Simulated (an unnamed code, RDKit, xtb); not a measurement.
# C4H11BGe: which of the isomers drawn lies lowest?, part 2 of 2

Which of a sample of isomers of C4H11BGe is the most stable in the gas at 298.15 K, and what are its properties? The sample is small against all isomers, and the most stable one of this formula need not be in it.

xtb, the unnamed code and PySCF; isolated molecules.

## (10) c275a at MP2/def2-TZVPP

The input, input.yaml:

```yaml
basis:
  gaussian:
    orbitals: def2-TZVPP
crystal:
  periodic: [false, false, false]
  atoms:
    - symbol: C
      position_ang: [1.432218, -0.516560, 1.207916]
    - symbol: C
      position_ang: [-0.673853, 1.215252, 0.992399]
    - symbol: C
      position_ang: [-2.152366, 1.584831, 0.709552]
    - symbol: C
      position_ang: [-2.076562, 2.582401, -0.481901]
    - symbol: B
      position_ang: [-0.058519, -0.171684, 0.819031]
    - symbol: Ge
      position_ang: [-0.245524, 1.926978, -0.899307]
    - symbol: H
      position_ang: [1.977699, -1.032862, 0.389670]
    - symbol: H
      position_ang: [1.394529, -1.259281, 2.037953]
    - symbol: H
      position_ang: [2.039016, 0.343054, 1.559267]
    - symbol: H
      position_ang: [-0.746457, -1.043399, 0.295426]
    - symbol: H
      position_ang: [-0.150232, 1.930312, 1.661577]
    - symbol: H
      position_ang: [-2.671707, 1.997010, 1.600941]
    - symbol: H
      position_ang: [-2.706560, 0.671743, 0.408145]
    - symbol: H
      position_ang: [-2.860190, 2.487012, -1.257916]
    - symbol: H
      position_ang: [-2.026714, 3.640171, -0.153855]
    - symbol: H
      position_ang: [0.941144, 2.924541, -0.998939]
    - symbol: H
      position_ang: [-0.135451, 0.859495, -2.020564]
correlation:
  method: mp2
  frozen_orbitals: {Ge: 9, C: 1, B: 1, H: 0}
```

Command:

```
$ dft run input.yaml --threads 4 --pin off --max-ram 7830MiB --events-out events.jsonl --progress --plain --runs-dir runs
```

Output:

```text
Warning: RAYON_NUM_THREADS=4 ignored (pool sized by the plan → 4); use --threads N
Functional definition: HF
  name "HF"
  exchange = exact_x
  correlation = 0
2101 factors; integrals over basis functions are off by at most 8.6e-4 eV
mean field evaluation 1: about -61436.4720 eV, gradient 4.3e1 eV
mean field evaluation 2: about -61436.7134 eV, gradient 4.3e1 eV
mean field evaluation 4: about -61442.1103 eV, gradient 5.3e0 eV
mean field evaluation 8: about -61442.2034 eV, gradient 2.5e-1 eV
mean field evaluation 16: about -61442.2045 eV, gradient 1.5e-6 eV
mean field -61442.20445470 eV, -2257.9593666881 hartree, gradient 1.5e-6 eV, S^2 0.000000; 0 other end points of the search recorded, 0 dependent functions left out
14 core orbitals not correlated: weight in the atoms' cores, before any rotation towards them, 1.000 or more for the frozen orbitals, at most 0.000 for the correlated occupied ones
reference -61442.20445470 eV, -2257.9593666881 hartree; 22, 22 occupied and 321, 321 virtual orbitals, 2101 factors
second order -28.81756547 eV of doubles, -0.00000000 eV of singles
Total energy: -61471.02202017 eV, -2259.0183926860 hartree
```

Run time: 6.9 s. Hardware: 4 threads of Intel Xeon 6975P-C (Granite Rapids), shared host; peak memory 1.4 GiB.

## (11) c265c at CCSD(T)/def2-SVP

The input, input.yaml:

```yaml
crystal:
  periodic: [false, false, false]
  atoms:
    - {symbol: C, position_ang: [1.975988, 0.097980, 0.728758]}
    - {symbol: C, position_ang: [0.756738, 0.669442, 1.211528]}
    - {symbol: C, position_ang: [0.793913, 1.091483, 2.577231]}
    - {symbol: C, position_ang: [-0.548776, 0.376230, 0.534514]}
    - {symbol: B, position_ang: [1.422587, -0.531776, 2.280638]}
    - {symbol: Ge, position_ang: [-1.064674, 1.910832, -0.623002]}
    - {symbol: H, position_ang: [0.661411, -1.478644, 2.302564]}
    - {symbol: H, position_ang: [2.437058, -0.561767, 2.947853]}
    - {symbol: H, position_ang: [1.932057, -0.498606, -0.195107]}
    - {symbol: H, position_ang: [2.934779, 0.598679, 0.924846]}
    - {symbol: H, position_ang: [1.641739, 1.684362, 2.948791]}
    - {symbol: H, position_ang: [-0.165954, 1.263945, 3.087402]}
    - {symbol: H, position_ang: [-0.481925, -0.522119, -0.110486]}
    - {symbol: H, position_ang: [-1.364016, 0.221357, 1.268598]}
    - {symbol: H, position_ang: [-1.206795, 3.189584, 0.241242]}
    - {symbol: H, position_ang: [-2.420559, 1.584282, -1.301243]}
    - {symbol: H, position_ang: [0.021399, 2.133804, -1.706080]}
basis:
  gaussian:
    orbitals: def2-SVP
correlation:
  method: ccsd_t
  frozen_orbitals: {Ge: 9, C: 1, B: 1, H: 0}
```

Command:

```
$ dft run input.yaml --threads 4 --pin off --max-ram 7830MiB --events-out events.jsonl --progress --plain --runs-dir runs
```

Output, shortened:

```text
Warning: RAYON_NUM_THREADS=4 ignored (pool sized by the plan → 4); use --threads N
[... 2 set-up lines as earlier in the session ...]
[...]
1615 factors; integrals over basis functions are off by at most 1.3e-3 eV
[...]
mean field -61428.71204542 eV, -2257.4635297928 hartree, gradient 1.7e-6 eV, S^2 0.000000; 0 other end points of the search recorded, 0 dependent functions left out
14 core orbitals not correlated: weight in the atoms' cores, before any rotation towards them, 1.000 or more for the frozen orbitals, at most 0.000 for the correlated occupied ones
reference -61428.71204542 eV, -2257.4635297928 hartree; 22, 22 occupied and 121, 121 virtual orbitals, 1615 factors
second order -24.53504185 eV of doubles, -0.00000000 eV of singles
cycle   1  -25.27806697 eV  change   -7.4e-1 eV  update   1.2e-1
[...]
cycle   9  -26.17740731 eV  change   -7.5e-6 eV  update   2.1e-5
perturbative correction -0.93507159 eV, -0.0343632470 hartree
Total energy: -61455.82452431 eV, -2258.4598950146 hartree
```

It took 14 s on 4 threads of Intel Xeon 6975P-C (Granite Rapids), shared host; peak memory 1.7 GiB.

## (12) The ranking

Energies in kcal/mol from c275a; G adds the thermal terms to the CCSD(T)/def2-SVP + MP2/def2-TZVPP - MP2/def2-SVP energy.

| label | SMILES | spin | PBE-D3(BJ)/def2-SVP | HF/def2-SVP | MP2/def2-SVP | CCSD(T)/def2-SVP + MP2/def2-TZVPP - MP2/def2-SVP | G | share at equilibrium | T1 |
| --- | --- | --- | --- | --- | --- | --- | --- | --- | --- |
| c275a | CB[C@@H]1C[CH2][GeH2]1 | singlet | 0.0 | 0.0 | 0.0 | 0.0 | 0.0 | 100.0 % | 0.010 |
| c265c | [GeH3][CH2][C]12[CH2][BH2]1[CH2]2 ‡ | singlet | 13.6 | 22.4 | 13.8 | 18.1 | 16.6 | < 0.1 % | 0.010 |
| c595a | [GeH3][BH]C1CCC1 | singlet | 22.6 | 18.1 | 24.1 | 26.2 | 26.1 | < 0.1 % | 0.010 |

‡ marks the bonded skeleton alone, with all bonds drawn single: no Lewis structure was assigned that passes a check against the bond lengths.

Lowest found: c275a, `CB[C@@H]1C[CH2][GeH2]1`, a singlet. Some bond lengths: C2–C3 1.550 Å, C3–C4 1.556 Å, C1–B5 1.579 Å, C2–B5 1.527 Å, C2–Ge6 2.066 Å, C4–Ge6 1.989 Å, C1–H7 1.111 Å, C1–H8 1.114 Å, C1–H9 1.109 Å, B5–H10 1.228 Å, C2–H11 1.111 Å, C3–H12 1.111 Å, C3–H13 1.110 Å, C4–H14 1.107 Å, C4–H15 1.109 Å, Ge6–H16 1.553 Å. Some angles: C2–C3–C4 104.3°, C3–C2–B5 125.5°, C3–C2–Ge6 87.0°, B5–C2–Ge6 97.2°, C3–C4–Ge6 89.7°, C1–B5–C2 123.4°, C2–Ge6–C4 74.4°, C2–C3–H12 112.8°, C2–C3–H13 109.3°, C4–C3–H12 113.5°.

```xyz
17

C     1.4322   -0.5166    1.2079
C    -0.6739    1.2153    0.9924
C    -2.1524    1.5848    0.7096
C    -2.0766    2.5824   -0.4819
B    -0.0585   -0.1717    0.8190
Ge   -0.2455    1.9270   -0.8993
H     1.9777   -1.0329    0.3897
H     1.3945   -1.2593    2.0380
H     2.0390    0.3431    1.5593
H    -0.7465   -1.0434    0.2954
H    -0.1502    1.9303    1.6616
H    -2.6717    1.9970    1.6009
H    -2.7066    0.6717    0.4081
H    -2.8602    2.4870   -1.2579
H    -2.0267    3.6402   -0.1539
H     0.9411    2.9245   -0.9989
H    -0.1355    0.8595   -2.0206
```

## (13) What came out

The summary covers parts 1 to 2.

| quantity | value |
| --- | --- |
| lowest structure found | CB[C@@H]1C[CH2][GeH2]1, singlet |
| next finalist | [GeH3][CH2][C]12[CH2][BH2]1[CH2]2 ‡, singlet, 16.6 kcal/mol higher in G |
| share at equilibrium, among the finalists | 100.0 % |
| funnel | 12 starts, 10 minima at GFN2-xTB, 10 screening runs, 3 relaxed, 3 ranked |

`CB[C@@H]1C[CH2][GeH2]1` comes out lowest. Among the finalists first place is clear (16.6 kcal/mol); structures outside the list aren't covered. PBE-D3(BJ)/def2-SVP, HF/def2-SVP and MP2/def2-SVP already put its bonding pattern lowest among the structures in one piece. 2 minima inside the window were never screened. Lowest found is not proven lowest: the search is finite, and each finalist counts with one conformer. Only 4 drawn patterns were tried, so whole families of isomers are missing, and the result ranks this sample alone.

‡ marks the bonded skeleton alone, with all bonds drawn single: no Lewis structure was assigned that passes a check against the bond lengths.
